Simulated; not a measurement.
Consider vertical energies of changing the electron count of C₃H₄BCl, SMILES ClC1=CCB1 (Python API).

Script `c3h4bcl_ip.py`:
```python
"""Vertical ionisation energy and electron affinity of C3H4BCl."""

import dft as az


def energy_of(molecule, charge=0, unpaired=0):
    calc = molecule.calculation().basis(gaussian="def2-SVPD").functional("PBE")
    if charge:
        calc = calc.charge(charge)
    if unpaired:
        calc = calc.spin("collinear", total=unpaired)
    return calc.run().report["free_energy_ev"]

geometry_ang = [
    ("Cl", (1.2709, 2.3209, 0.9237)),
    ("C", (0.4738, 0.8849, 0.3322)),
    ("C", (0.8861, -0.1513, -0.4655)),
    ("C", (-0.3127, -0.8172, -0.3425)),
    ("B", (-0.964, 0.2463, 0.506)),
    ("H", (1.8525, -0.3687, -0.9539)),
    ("H", (-0.2798, -1.7967, 0.1994)),
    ("H", (-0.8605, -0.889, -1.3285)),
    ("H", (-1.9778, 0.5244, 1.1119)),
]
molecule = az.Crystal.molecule()
for symbol, xyz in geometry_ang:
    molecule = molecule.atom(symbol, xyz)

# delta-SCF style differences, no relaxation
parent = energy_of(molecule, 0, 0)
cation = energy_of(molecule, 1, 1)
print(f"E(N)   = {parent:.5f} eV")
print(f"E(N-1) = {cation:.5f} eV  (1 unpaired)")
print(f"vertical ionisation energy {cation - parent:.3f} eV")
anion = energy_of(molecule, -1, 1)
print(f"E(N+1) = {anion:.5f} eV  (1 unpaired)")
print(f"vertical electron affinity {parent - anion:.3f} eV" + ("" if anion < parent else " (unbound in this basis)"))
print(f"fundamental gap IP - EA = {cation + anion - 2 * parent:.3f} eV")
```

What does it cost to change the electron count at this fixed geometry?

At this unrelaxed geometry removing an electron costs 9.16 eV and adding one releases 0.53 eV.

The run itself:

```console
$ python c3h4bcl_ip.py
E(N)   = -16355.62402 eV
E(N-1) = -16346.46615 eV  (1 unpaired)
vertical ionisation energy 9.158 eV
E(N+1) = -16356.15697 eV  (1 unpaired)
vertical electron affinity 0.533 eV
fundamental gap IP - EA = 8.625 eV
```

Caveats:
- Total energies depend on the basis set; only differences at equal settings carry meaning.
- The geometry is a force-field or estimated start, not a minimum of this method, and the basis set is short of its limit. All parts are taken at fixed geometry, without zero-point energy. At an unrelaxed start these energies can be a whole eV from those at the minimum, and a small affinity can change sign.
- Timing: 24 s on 1 thread of Arm Neoverse V1, with other jobs on the host, peak memory 0.29 GiB.
